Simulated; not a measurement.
# A two-dimensional sheet of WS₂ of the 1H type: a line through a two-coordinate scan

Aim: follow the energy of a two-dimensional sheet of WS₂ of the 1H type (3 atoms in the cell) along one coordinate, lattice constant a of the sheet (both vectors scaled alike), with the other held at thickness: height of S2 above S3, all heights scaled alike = 3.234 Å.

Method: DFT PBE+D3(BJ), scalar-relativistic, plane waves, PAW.

20 further runs of the same task are left out: 20 set aside as unsound or not needed.

## Step 1: The system as given

It takes space group P-6m2 (No. 187, hexagonal). Conventional cell: a = 2.970 Å, b = 2.970 Å, c = 32.000 Å, α = 90.00°, β = 90.00°, γ = 120.00°. W (site symmetry -6m2) has 6 S at 2.36 Å as nearest neighbours. S (site symmetry 3m) is surrounded by 3 W at 2.36 Å.

As a file:

```cif
data_structure
_symmetry_space_group_name_H-M 'P-6m2'
_symmetry_Int_Tables_number 187
_cell_length_a 2.9700
_cell_length_b 2.9700
_cell_length_c 32.0000
_cell_angle_alpha 90.000
_cell_angle_beta 90.000
_cell_angle_gamma 120.000
_cell_volume 244.45
loop_
_atom_site_label
_atom_site_type_symbol
_atom_site_symmetry_multiplicity
_atom_site_Wyckoff_symbol
_atom_site_fract_x
_atom_site_fract_y
_atom_site_fract_z
_atom_site_occupancy
W1 W 1 b 0.00000 0.00000 0.50000 1
S1 S 2 h 0.33333 0.66667 0.55053 1
```

This is the geometry of the first run shown, built on a cell relaxed beforehand with the same method.

## Step 2: The scan

Atoms count from 1 in the order of the input.

The lattice constant and the thickness of a sheet are varied, nothing relaxed.

First coordinate, lattice constant a of the sheet (both vectors scaled alike): 7 values from 2.970 to 3.349 Å. Second coordinate, thickness: height of S2 above S3, all heights scaled alike: 7 values from 2.906 to 3.398 Å.

Nothing else is relaxed. Points are written as (first, second).

## Step 3: Point (2.970 Å, 3.234 Å)

Along c the cell is not periodic, so the sheet has no images above or below.

Input file input.yaml:

```yaml
crystal:
  lattice:
    - [2.97, 0.0, 0.0]
    - [-1.485, 2.5720954492, 0.0]
    - [0.0, 0.0, 32.0]
  atoms:
    - { symbol: W, position: [0.0, 0.0, 0.5] }
    - { symbol: S, position: [0.3333333333, 0.6666666667, 0.55053125] }
    - { symbol: S, position: [0.3333333333, 0.6666666667, 0.44946875] }
  periodic: [true, true, false]
basis:
  ecutwfc: 420
kpoints:
  mp_grid: { grid: [12, 12, 1] }
hamiltonian:
  xc: pbe
  dispersion: d3bj
scf:
  occupations: { method: gaussian, width: 0.02 }
output:
  forces: true
  stress: true
  eigenvalues: true
  write_density: true
  write_potential: true
  elf: true
  volumetric_format: npy
```

The run is started by

```console
> dft run input.yaml --threads 1 --pin off --max-ram 3072MiB --backend cpu --events-out ev --progress --plain --runs-dir out
```

Standard output:

```text
Warning: RAYON_NUM_THREADS=1 ignored (pool sized by the plan → 1); use --threads N
Engine: dft, aarch64-unknown-linux-gnu
Pseudopotentials: kind: paw
Pseudopotential: W, paw, valence charge 14, recommended cutoff 420 eV (normal), W.paw
Pseudopotential: S, paw, valence charge 6, recommended cutoff 420 eV (normal), S.paw
Functional definition: PBE
  parameter kappa = 0.804
  parameter beta = 0.06672455060314922
  exchange = pbe_x(kappa = kappa, mu = beta*pi^2/3)
  correlation = pbe_c(beta = beta)
Crystal: 3 atoms, lattice volume = 244.452 Å³
Basis set: ecut = 420 eV, 4691 PW (Γ), exchange–correlation on 40×40×432 points (8 copies of the dense FFT grid, shifted against one another)
Bands: 17, of which v1, the nominal top of the filled ones, is band 13 counted from 1 (12 counted from 0)
Symmetry: 12 space group operations
Space group: P-6m2 (ITA 187), of the structure as read, at distance tolerance 6.3e-5 Å
k-points: 19 of 144 (time reversal used)
Non-local potential: W, projectors of the file, l = 0: 3, l = 1: 2, l = 2: 2, l = 3: 1
Non-local potential: S, projectors of the file, l = 0: 2, l = 1: 2, l = 2: 2
PAW form: soft (Blöchl's): semilocal exchange-correlation on the pseudo side does not see the compensation charge
PAW one-centre angular grid: W, 590 points (default); XC on 64 Gauss nodes
PAW one-centre angular grid: S, 110 points (default); XC on 64 Gauss nodes
Initial density: superposition of atomic densities (neutral atoms: chi_scale 0, normalization atom), corrected by the library's trained network
Initial wavefunctions: pseudopotential atomic-orbital guess
Functional: x = pbe(κ = 0.804, μ = 0.2195149727645171), c = pbe(β = 0.06672455060314922)
SCF iter   1: F=—  HF=-12191.930124 eV  |F-HF|=—  |Δ(HF+E_count)|=         —  Δρ=3.21e-3  dr2=2.27e-2  ethr=1.77e-3  ⟨swp⟩=16.6  Hψ=3569  notcnv=0
preconditioner: auto → Resta (q_TF=auto, 1.878 Å⁻¹)  ε∞=2.2  [insulator: Δε(μ)=1.765 eV  Ē_g=9.366 eV  σ=0.020 eV  W_gap=1.00  n_scr=18 (ndim 8)  ℏωp=10.1 eV  f_vac=0.772  D(μ)=0.00/eV (n_scr^D=0)  ε∞_Penn≈2.2  vacuum switching on, ρ_ref=6.4e-3 e/Å³]
SCF iter   2: F=—  HF=-12191.933210 eV  |F-HF|=—  |Δ(HF+E_count)|=   3.09e-3  Δρ=1.99e-3  dr2=1.32e-2  ethr=8.73e-5  ⟨swp⟩=4.3  Hψ=1094  notcnv=0
SCF iter   3: F=—  HF=-12191.933318 eV  |F-HF|=—  |Δ(HF+E_count)|=   1.09e-4  Δρ=1.12e-3  dr2=3.26e-3  ethr=5.07e-5  ⟨swp⟩=3.9  Hψ=723  notcnv=0
SCF iter   4: F=—  HF=-12191.934173 eV  |F-HF|=—  |Δ(HF+E_count)|=   8.55e-4  Δρ=5.26e-4  dr2=6.26e-4  ethr=1.26e-5  ⟨swp⟩=2.9  Hψ=596  notcnv=0
SCF iter   5: F=—  HF=-12191.934358 eV  |F-HF|=—  |Δ(HF+E_count)|=   1.85e-4  Δρ=1.31e-4  dr2=3.04e-5  ethr=2.41e-6  ⟨swp⟩=3.1  Hψ=647  notcnv=0
SCF iter   6: F=—  HF=-12191.934486 eV  |F-HF|=—  |Δ(HF+E_count)|=   1.28e-4  Δρ=1.95e-5  dr2=1.90e-6  ethr=1.17e-7  ⟨swp⟩=3.2  Hψ=759  notcnv=0
SCF iter   7: F=—  HF=-12191.934486 eV  |F-HF|=—  |Δ(HF+E_count)|=   5.14e-8  Δρ=6.96e-6  dr2=1.38e-7  ethr=7.30e-9  ⟨swp⟩=3.7  Hψ=709  notcnv=0
SCF iter   8: F=-12191.934486 eV  HF=-12191.934486 eV  |F-HF|=4.37e-9  |Δ(HF+E_count)|=   2.68e-8  Δρ=1.79e-6  dr2=6.90e-9  ethr=3.85e-10  ⟨swp⟩=21.4  Hψ=4237  notcnv=0
SCF 1 converged in 8 iterations: F = -12191.934486 eV  dr2 = 6.90e-9
SCF converged after 8 iterations
Free energy (F): -12191.934486 eV
Harris-Foulkes:  -12191.934486 eV  (|F-HF|=4.37e-9)
Internal energy: -12191.934486 eV  (E = F + TS)
E sigma→0 (E₀):  -12191.934486 eV
Fermi energy:    -4.647542 eV
--- Per-component energies (eV) ---
  E_band       = -619.629594
  E_kinetic    = 676.134900
  E_local      = -53887.930506  (includes V_loc(G=0)·N_el)
  E_nonlocal   = 57.843557
  E_hartree    = 26544.819805
  E_xc         = -465.630407
  E_vxc        = -419.621933  (∫ρ·V_xc dr)
  E_paw        = -9763.712332  (= ΣΔE_a)
  E_vpaw       = -135.685263  (= ΣTr[D̂ρ^β])
  E_aug_tail   = -0.000057  (compensation charges beyond the density's cutoff)
  E_ewald      = 24647.589202
  E_disp       = -1.048650  (pairwise vdW)
  E_smearing   = -0.000000  (= −TS)
  E_closure    = 0.000000  (closes the sum)
  Σ components = -12191.934486   (vs F -12191.934486, Δ=0.00e0)
--- Forces (eV/Å), atoms counted from 1 ---
  atom   1  W      0.00000000     0.00000000     0.00000000
  atom   2  S      0.00000000     0.00000000     0.68748210
  atom   3  S      0.00000000    -0.00000000    -0.68748210
  max |Σ_I F_I| component: 2.31e-17 eV/Å
--- 2D stress c σ (N/m, compression-positive) ---
       15.895672       0.000000       0.000000
        0.000000      15.895672       0.000000
        0.000000       0.000000       0.000000
  P = ½ c Tr σ = 15.8957 N/m
--- Band table (eV; the first three rows and the last of 19) ---
  k-point 0: bands = ["-79.1367", "-43.6141", "-43.1653", "-43.1653", "-21.0615", "-19.3855", "-12.6627", "-8.3627", "-8.0108", "-8.0108", "-6.5221", "-6.5221", "-6.4130", "-1.9760", "-1.9760", "-1.9631", "-1.9631"]
  k-point 1: bands = ["-79.1337", "-43.6053", "-43.2125", "-43.1760", "-20.9135", "-19.3227", "-12.4812", "-8.5931", "-8.3765", "-7.8581", "-6.7620", "-6.5931", "-6.3917", "-2.4410", "-2.1138", "-2.1001", "-1.7151"]
  k-point 2: bands = ["-79.1256", "-43.5812", "-43.3398", "-43.2049", "-20.4899", "-19.1425", "-11.9969", "-9.2100", "-9.1567", "-7.4431", "-7.3047", "-6.9281", "-6.4467", "-3.2207", "-2.3895", "-2.1467", "-1.1913"]
  k-point 18: bands = ["-79.0863", "-43.6632", "-43.6082", "-43.4651", "-17.9201", "-17.6452", "-11.9924", "-11.4304", "-10.4887", "-9.4467", "-9.2304", "-8.3509", "-5.5068", "-2.6230", "-2.6216", "-1.1482", "1.0292"]
```

It took 14 s on 1 thread of Arm Neoverse V1, shared host; peak memory 0.41 GiB.

Read from this run: gap on the mesh 1.72 eV; ionisation potential 5.51 eV; electron affinity 3.79 eV.

Density in a lattice plane of the grid's cell (edges 2.97 and 32.00 Å, at 0.667 of the third edge), which holds S.

Ten even steps from '0' (-0.02 e/Å³) to '9' (1.31 e/Å³):
```
000000
000000
000000
000000
000000
000000
000000
000000
470741
522259
470741
000000
000000
000000
000000
000000
000000
000000
000000
000000
```
Columns run along the first of these edges and rows up along the second, over one cell in 6 and 20 even steps from the bottom left corner. Atoms in the plane (fractional): S at (0.33, 0.55), S at (0.33, 0.45).

ELF in the same plane.

Values, 12 rows by 6 columns:
```
0.00 0.00 0.00 0.00 0.00 0.00
0.00 0.00 0.00 0.00 0.00 0.00
0.00 0.00 0.00 0.00 0.00 0.00
0.00 0.00 0.00 0.00 0.00 0.00
0.49 0.89 0.94 0.89 0.49 0.05
0.27 0.18 0.18 0.18 0.27 0.47
0.49 0.89 0.94 0.89 0.49 0.05
0.00 0.00 0.00 0.00 0.00 0.00
0.00 0.00 0.00 0.00 0.00 0.00
0.00 0.00 0.00 0.00 0.00 0.00
0.00 0.00 0.00 0.00 0.00 0.00
0.00 0.00 0.00 0.00 0.00 0.00
```
Columns run along the first of these edges and rows up along the second, over one cell in 6 and 12 even steps from the bottom left corner. Atoms in the plane (fractional): S at (0.33, 0.55), S at (0.33, 0.45).

Both are smooth fields of the valence electrons: close to the nuclei they are not physical.

Maxima of ELF outside the ion cores: 0.95 beside S, off the lines to its neighbours, 1.0 Å from S; 0.86 in the shell around S, 0.7 Å from S; 0.86 on the S–W line, 0.8 Å from S.

## Step 4: Variant: mp_grid.grid [4, 4, 1], accuracy high, ecutwfc left out

input.yaml, as its differences from that of step 3:

```diff
@@ -10,6 +10,4 @@
   periodic: [true, true, false]
-basis:
-  ecutwfc: 420
 kpoints:
-  mp_grid: { grid: [12, 12, 1] }
+  mp_grid: { grid: [4, 4, 1] }
 hamiltonian:
@@ -21,7 +19,4 @@
   forces: true
+  eigenvalues: true
   stress: true
-  eigenvalues: true
-  write_density: true
-  write_potential: true
-  elf: true
-  volumetric_format: npy
+accuracy: high
```

The run is started by

```console
> dft run input.yaml --threads 1 --pin off --max-ram 3072MiB --backend cpu --events-out ev --progress --plain --runs-dir out
```

Standard output (excerpt; [...] marks lines left out):

```text
Warning: RAYON_NUM_THREADS=1 ignored (pool sized by the plan → 1); use --threads N
[...]
[... 4 set-up lines as earlier in the session ...]
[...]
Crystal: 3 atoms, lattice volume = 244.452 Å³
Basis set: ecut = 420 eV, 4691 PW (Γ), exchange–correlation on 48×48×486 points (8 copies of the dense FFT grid, shifted against one another)
Bands: 17, of which v1, the nominal top of the filled ones, is band 13 counted from 1 (12 counted from 0)
[... 2 set-up lines as earlier in the session ...]
k-points: 4 of 16 (time reversal used)
[...]
SCF iter   1: F=—  HF=-12191.973776 eV  |F-HF|=—  |Δ(HF+E_count)|=         —  Δρ=3.65e-3  dr2=4.88e-2  ethr=1.77e-3  ⟨swp⟩=16.5  Hψ=723  notcnv=0
[...]
SCF iter  10: F=-12191.973647 eV  HF=-12191.973647 eV  |F-HF|=4.00e-11  |Δ(HF+E_count)|=  2.06e-10  Δρ=2.50e-8  dr2=1.15e-12  ethr=1.00e-12  ⟨swp⟩=11.2  Hψ=525  notcnv=0
[...]
SCF converged after 10 iterations
Free energy (F): -12191.973647 eV
[...]
E sigma→0 (E₀):  -12191.973647 eV
Fermi energy:    -4.699999 eV
[...]
--- Forces (eV/Å), atoms counted from 1 ---
  atom   1  W      0.00000000     0.00000000     0.00000000
  atom   2  S      0.00000000    -0.00000000     0.50691633
  atom   3  S      0.00000000    -0.00000000    -0.50691633
[...]
--- 2D stress c σ (N/m, compression-positive) ---
       16.311690       0.000000       0.000000
        0.000000      16.311690       0.000000
        0.000000       0.000000       0.000000
  P = ½ c Tr σ = 16.3117 N/m
--- Band table (eV) ---
  k-point 0: bands = ["-79.0141", "-43.5049", "-43.0400", "-43.0400", "-20.9911", "-19.3241", "-12.5850", "-8.3089", "-7.9105", "-7.9105", "-6.4377", "-6.4377", "-6.3389", "-1.9015", "-1.9015", "-1.8845", "-1.8845"]
[...]
```

It took 3.4 s on 1 thread of Arm Neoverse V1, shared host; peak memory 0.38 GiB.

```csv
run,ending,energy change,gap (eV),force (eV/Å),cycles,time
step 3,converged,0,1.72,0.69,8,14 s
variant,converged,-13.1 meV/atom,2.62,0.51,10,3.4 s
```

Changing the k-point mesh and accuracy level moves the energy by -13.1 meV/atom, and the gap on the mesh goes from 1.72 to 2.62 eV and the largest force goes from 0.69 to 0.51 eV/Å. A gap read on a mesh depends on which points the mesh holds, and a coarse mesh shifts the density too. These settings are too coarse to quote as the system's properties.

## Step 5: Grid point (3.033 Å, 3.234 Å)

input.yaml, as its differences from that of step 3:

```diff
@@ -2,4 +2,4 @@
   lattice:
-    - [2.97, 0.0, 0.0]
-    - [-1.485, 2.5720954492, 0.0]
+    - [3.033, 0.0, 0.0]
+    - [-1.5165, 2.6266550497, 0.0]
     - [0.0, 0.0, 32.0]
@@ -23,5 +23 @@
   eigenvalues: true
-  write_density: true
-  write_potential: true
-  elf: true
-  volumetric_format: npy
```

The run is started by

```console
> dft run input.yaml --threads 1 --pin off --max-ram 3072MiB --backend cpu --events-out ev --progress --plain --runs-dir out
```

Standard output:

```text
Warning: RAYON_NUM_THREADS=1 ignored (pool sized by the plan → 1); use --threads N
[... 9 set-up lines as earlier in the session ...]
Crystal: 3 atoms, lattice volume = 254.933 Å³
Basis set: ecut = 420 eV, 4943 PW (Γ), exchange–correlation on 48×48×432 points (8 copies of the dense FFT grid, shifted against one another)
Bands: 17, of which v1, the nominal top of the filled ones, is band 13 counted from 1 (12 counted from 0)
[... 2 set-up lines as earlier in the session ...]
k-points: 19 of 144 (time reversal used)
[... 8 set-up lines as earlier in the session ...]
SCF iter   1: F=—  HF=-12192.180711 eV  |F-HF|=—  |Δ(HF+E_count)|=         —  Δρ=2.97e-3  dr2=2.33e-2  ethr=1.77e-3  ⟨swp⟩=16.6  Hψ=3476  notcnv=0
preconditioner: auto → Resta (q_TF=auto, 1.865 Å⁻¹)  ε∞=2.2  [insulator: Δε(μ)=1.804 eV  Ē_g=9.093 eV  σ=0.020 eV  W_gap=1.00  n_scr=18 (ndim 8)  ℏωp=9.9 eV  f_vac=0.773  D(μ)=0.00/eV (n_scr^D=0)  ε∞_Penn≈2.2  vacuum switching on, ρ_ref=6.0e-3 e/Å³]
SCF iter   2: F=—  HF=-12192.185169 eV  |F-HF|=—  |Δ(HF+E_count)|=   4.46e-3  Δρ=1.95e-3  dr2=1.64e-2  ethr=8.96e-5  ⟨swp⟩=4.6  Hψ=1081  notcnv=0
SCF iter   3: F=—  HF=-12192.184179 eV  |F-HF|=—  |Δ(HF+E_count)|=   9.90e-4  Δρ=1.11e-3  dr2=1.86e-3  ethr=6.30e-5  ⟨swp⟩=3.3  Hψ=628  notcnv=0
SCF iter   4: F=—  HF=-12192.185905 eV  |F-HF|=—  |Δ(HF+E_count)|=   1.73e-3  Δρ=2.80e-4  dr2=1.17e-4  ethr=7.14e-6  ⟨swp⟩=3.4  Hψ=781  notcnv=0
SCF iter   5: F=—  HF=-12192.185995 eV  |F-HF|=—  |Δ(HF+E_count)|=   8.98e-5  Δρ=6.66e-5  dr2=7.89e-6  ethr=4.50e-7  ⟨swp⟩=3.2  Hψ=694  notcnv=0
SCF iter   6: F=—  HF=-12192.186123 eV  |F-HF|=—  |Δ(HF+E_count)|=   1.29e-4  Δρ=1.30e-5  dr2=3.66e-7  ethr=3.04e-8  ⟨swp⟩=3.7  Hψ=797  notcnv=0
SCF iter   7: F=-12192.186123 eV  HF=-12192.186123 eV  |F-HF|=2.95e-8  |Δ(HF+E_count)|=   4.09e-8  Δρ=3.46e-6  dr2=2.54e-8  ethr=3.85e-10  ⟨swp⟩=12.7  Hψ=2370  notcnv=0
SCF 1 converged in 7 iterations: F = -12192.186123 eV  dr2 = 2.54e-8
SCF converged after 7 iterations
Free energy (F): -12192.186123 eV
Harris-Foulkes:  -12192.186123 eV  (|F-HF|=2.95e-8)
Internal energy: -12192.186123 eV  (E = F + TS)
E sigma→0 (E₀):  -12192.186123 eV
Fermi energy:    -4.657854 eV
--- Per-component energies (eV) ---
  E_band       = -619.715312
  E_kinetic    = 671.659620
  E_local      = -51738.233482  (includes V_loc(G=0)·N_el)
  E_nonlocal   = 57.554760
  E_hartree    = 25471.145188
  E_xc         = -464.088998
  E_vxc        = -417.579265  (∫ρ·V_xc dr)
  E_paw        = -9763.422149  (= ΣΔE_a)
  E_vpaw       = -135.391591  (= ΣTr[D̂ρ^β])
  E_aug_tail   = -0.000062  (compensation charges beyond the density's cutoff)
  E_ewald      = 23574.202768
  E_disp       = -1.003768  (pairwise vdW)
  E_smearing   = -0.000000  (= −TS)
  E_closure    = 0.000000  (closes the sum)
  Σ components = -12192.186123   (vs F -12192.186123, Δ=0.00e0)
--- Forces (eV/Å), atoms counted from 1 ---
  atom   1  W     -0.00000000     0.00000000     0.00000000
  atom   2  S      0.00000000     0.00000000     0.13441623
  atom   3  S      0.00000000     0.00000000    -0.13441623
  max |Σ_I F_I| component: 3.93e-17 eV/Å
--- 2D stress c σ (N/m, compression-positive) ---
        8.960017      -0.000000       0.000000
       -0.000000       8.960017       0.000000
        0.000000       0.000000       0.000000
  P = ½ c Tr σ = 8.9600 N/m
--- Band table (eV; the first three rows and the last of 19) ---
  k-point 0: bands = ["-79.3056", "-43.7070", "-43.3624", "-43.3624", "-20.7978", "-19.1898", "-12.4313", "-8.2167", "-8.0894", "-8.0894", "-6.7150", "-6.7150", "-6.2278", "-2.2428", "-2.2428", "-2.2399", "-2.2399"]
  k-point 1: bands = ["-79.3033", "-43.7001", "-43.4001", "-43.3710", "-20.6613", "-19.1323", "-12.2638", "-8.4583", "-8.4358", "-7.9517", "-6.9346", "-6.7444", "-6.2257", "-2.6497", "-2.3656", "-2.3643", "-2.0079"]
  k-point 2: bands = ["-79.2973", "-43.6812", "-43.5019", "-43.3944", "-20.2710", "-18.9676", "-11.8139", "-9.2332", "-9.0244", "-7.5769", "-7.4360", "-6.9994", "-6.3334", "-3.3067", "-2.6110", "-2.3927", "-1.5064"]
  k-point 18: bands = ["-79.2681", "-43.7633", "-43.7182", "-43.5900", "-17.8786", "-17.7182", "-11.7508", "-11.2554", "-10.3429", "-9.4645", "-9.1233", "-8.2893", "-5.5400", "-2.9760", "-2.5795", "-1.3350", "0.7284"]
```

Run time: 8.5 s. Hardware: 1 thread of Arm Neoverse V1, shared host; peak memory 0.42 GiB.

From the log: gap on the mesh 1.76 eV; ionisation potential 5.54 eV; electron affinity 3.78 eV.

## Step 6: The run at (3.096 Å, 3.234 Å)

input.yaml, as its differences from that of step 5:

```diff
@@ -2,4 +2,4 @@
   lattice:
-    - [3.033, 0.0, 0.0]
-    - [-1.5165, 2.6266550497, 0.0]
+    - [3.096, 0.0, 0.0]
+    - [-1.548, 2.6812146501, 0.0]
     - [0.0, 0.0, 32.0]
```

The run is started by

```console
> dft run input.yaml --threads 1 --pin off --max-ram 3072MiB --backend cpu --events-out ev --progress --plain --runs-dir out
```

Standard output:

```text
[... 32 lines left out ...]
SCF 1 converged in 7 iterations: F = -12192.310926 eV  dr2 = 3.97e-8
SCF converged after 7 iterations
Free energy (F): -12192.310926 eV
Harris-Foulkes:  -12192.310926 eV  (|F-HF|=2.01e-8)
Internal energy: -12192.310926 eV  (E = F + TS)
E sigma→0 (E₀):  -12192.310926 eV
Fermi energy:    -4.679194 eV
--- Per-component energies (eV) ---
  E_band       = -619.841068
  E_kinetic    = 667.589608
  E_local      = -49720.232146  (includes V_loc(G=0)·N_el)
  E_nonlocal   = 57.334293
  E_hartree    = 24463.137677
  E_xc         = -462.639547
  E_vxc        = -415.656564  (∫ρ·V_xc dr)
  E_paw        = -9763.173145  (= ΣΔE_a)
  E_vpaw       = -135.141973  (= ΣTr[D̂ρ^β])
  E_aug_tail   = -0.000063  (compensation charges beyond the density's cutoff)
  E_ewald      = 22566.633897
  E_disp       = -0.961499  (pairwise vdW)
  E_smearing   = -0.000000  (= −TS)
  E_closure    = 0.000000  (closes the sum)
  Σ components = -12192.310926   (vs F -12192.310926, Δ=0.00e0)
--- Forces (eV/Å), atoms counted from 1 ---
  atom   1  W      0.00000000     0.00000000     0.00000000
  atom   2  S      0.00000000    -0.00000000    -0.34920970
  atom   3  S      0.00000000    -0.00000000     0.34920970
  max |Σ_I F_I| component: 5.55e-17 eV/Å
--- 2D stress c σ (N/m, compression-positive) ---
        3.198871       0.000000       0.000000
        0.000000       3.198871       0.000000
        0.000000       0.000000       0.000000
  P = ½ c Tr σ = 3.1989 N/m
--- Band table (eV; the first three rows and the last of 19) ---
  k-point 0: bands = ["-79.4701", "-43.8052", "-43.5467", "-43.5467", "-20.5545", "-19.0123", "-12.2119", "-8.1627", "-8.1627", "-8.0791", "-6.8856", "-6.8856", "-6.0704", "-2.4949", "-2.4949", "-2.4861", "-2.4861"]
  k-point 1: bands = ["-79.4684", "-43.7998", "-43.5768", "-43.5537", "-20.4289", "-18.9597", "-12.0569", "-8.4912", "-8.3363", "-8.0382", "-7.0869", "-6.8733", "-6.0867", "-2.8393", "-2.6110", "-2.5943", "-2.2777"]
  k-point 2: bands = ["-79.4639", "-43.7849", "-43.6583", "-43.5726", "-20.0699", "-18.8096", "-11.6381", "-9.2535", "-8.9064", "-7.6986", "-7.5506", "-7.0554", "-6.2416", "-3.3857", "-2.8175", "-2.6246", "-1.7986"]
  k-point 18: bands = ["-79.4423", "-43.8694", "-43.8323", "-43.7133", "-17.8402", "-17.7787", "-11.5260", "-11.0964", "-10.2066", "-9.4721", "-9.0273", "-8.2261", "-5.5803", "-3.3049", "-2.5572", "-1.5379", "0.2681"]
```

It took 9.3 s on 1 thread of Arm Neoverse V1, shared host; peak memory 0.42 GiB.

Read from this run: gap on the mesh 1.80 eV; ionisation potential 5.58 eV; electron affinity 3.78 eV.

(Part 1 of 2 ends here.)
